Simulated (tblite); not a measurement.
# C5H16BNOSi: the cost of one run

Computed with tblite 0.8.0 and PySCF 2.14.0, with density-fitted response routines of our own, on a single molecule, in the gas phase or a continuum. Atoms are numbered from 0 throughout.

### Step 1. The molecule as given

25 atoms, charge 0, multiplicity 1; geometry from: force field or distance geometry start.

Bonds of the start (Å): C0–N1 1.48, N1–C2 1.46, N1–B3 1.52, B3–O4 1.47, O4–Si5 1.73, Si5–C6 1.83, Si5–C7 1.89, Si5–C8 1.89, C0–H9 1.11, C0–H10 1.11, C0–H11 1.10, C2–H12 1.10, C2–H13 1.11, C2–H14 1.12, B3–H15 1.21, C6–H16 1.12, C6–H17 1.09, C6–H18 1.09, C7–H19 1.11, C7–H20 1.11, C7–H21 1.12, C8–H22 1.11, C8–H23 1.10, C8–H24 1.10.

### Step 2. Relaxing the molecule with GFN2-xTB

The job: settings as JSON, then the geometry in Å.

```
{"job": {"kind": "relax", "xc": "GFN2-xTB", "basis": "xTB"}, "charge": 0, "multiplicity": 1}
C      2.815700    -1.056200     0.487600
N      2.303700    -0.133900    -0.545300
C      2.997300     1.127500    -0.281000
B      0.834200     0.128700    -0.265400
O     -0.235000    -0.298900    -1.173500
Si    -1.698600    -0.132400    -0.266300
C     -3.220500    -0.332200    -1.265300
C     -1.545200     1.571600     0.532400
C     -1.531900    -1.402500     1.118300
H      3.863900    -0.771600     0.697100
H      2.227600    -0.930700     1.416900
H      2.795300    -2.080900     0.084300
H      4.026800     0.985700    -0.637400
H      2.983100     1.279400     0.815500
H      2.486500     1.991600    -0.769500
H      0.568900     0.309300     0.905000
H     -4.085000    -0.127100    -0.577900
H     -3.275300     0.417900    -2.056200
H     -3.365500    -1.332700    -1.681700
H     -1.408900     1.394600     1.622100
H     -2.440200     2.198800     0.344200
H     -0.605300     2.069900     0.198200
H     -0.533300    -1.890100     1.061000
H     -1.629700    -0.832000     2.056500
H     -2.339700    -2.129800     0.968300
```

On the command line:

```console
$ OMP_NUM_THREADS=1 python probes_run.py task.json out
```

One launch serves the whole session: the jobs run in the order shown.

Q: Estimate the wall time and peak memory of this first job on 1 thread of Arm Neoverse N1, shared host.

About 3.1 s, with a peak of 0.18 GiB.
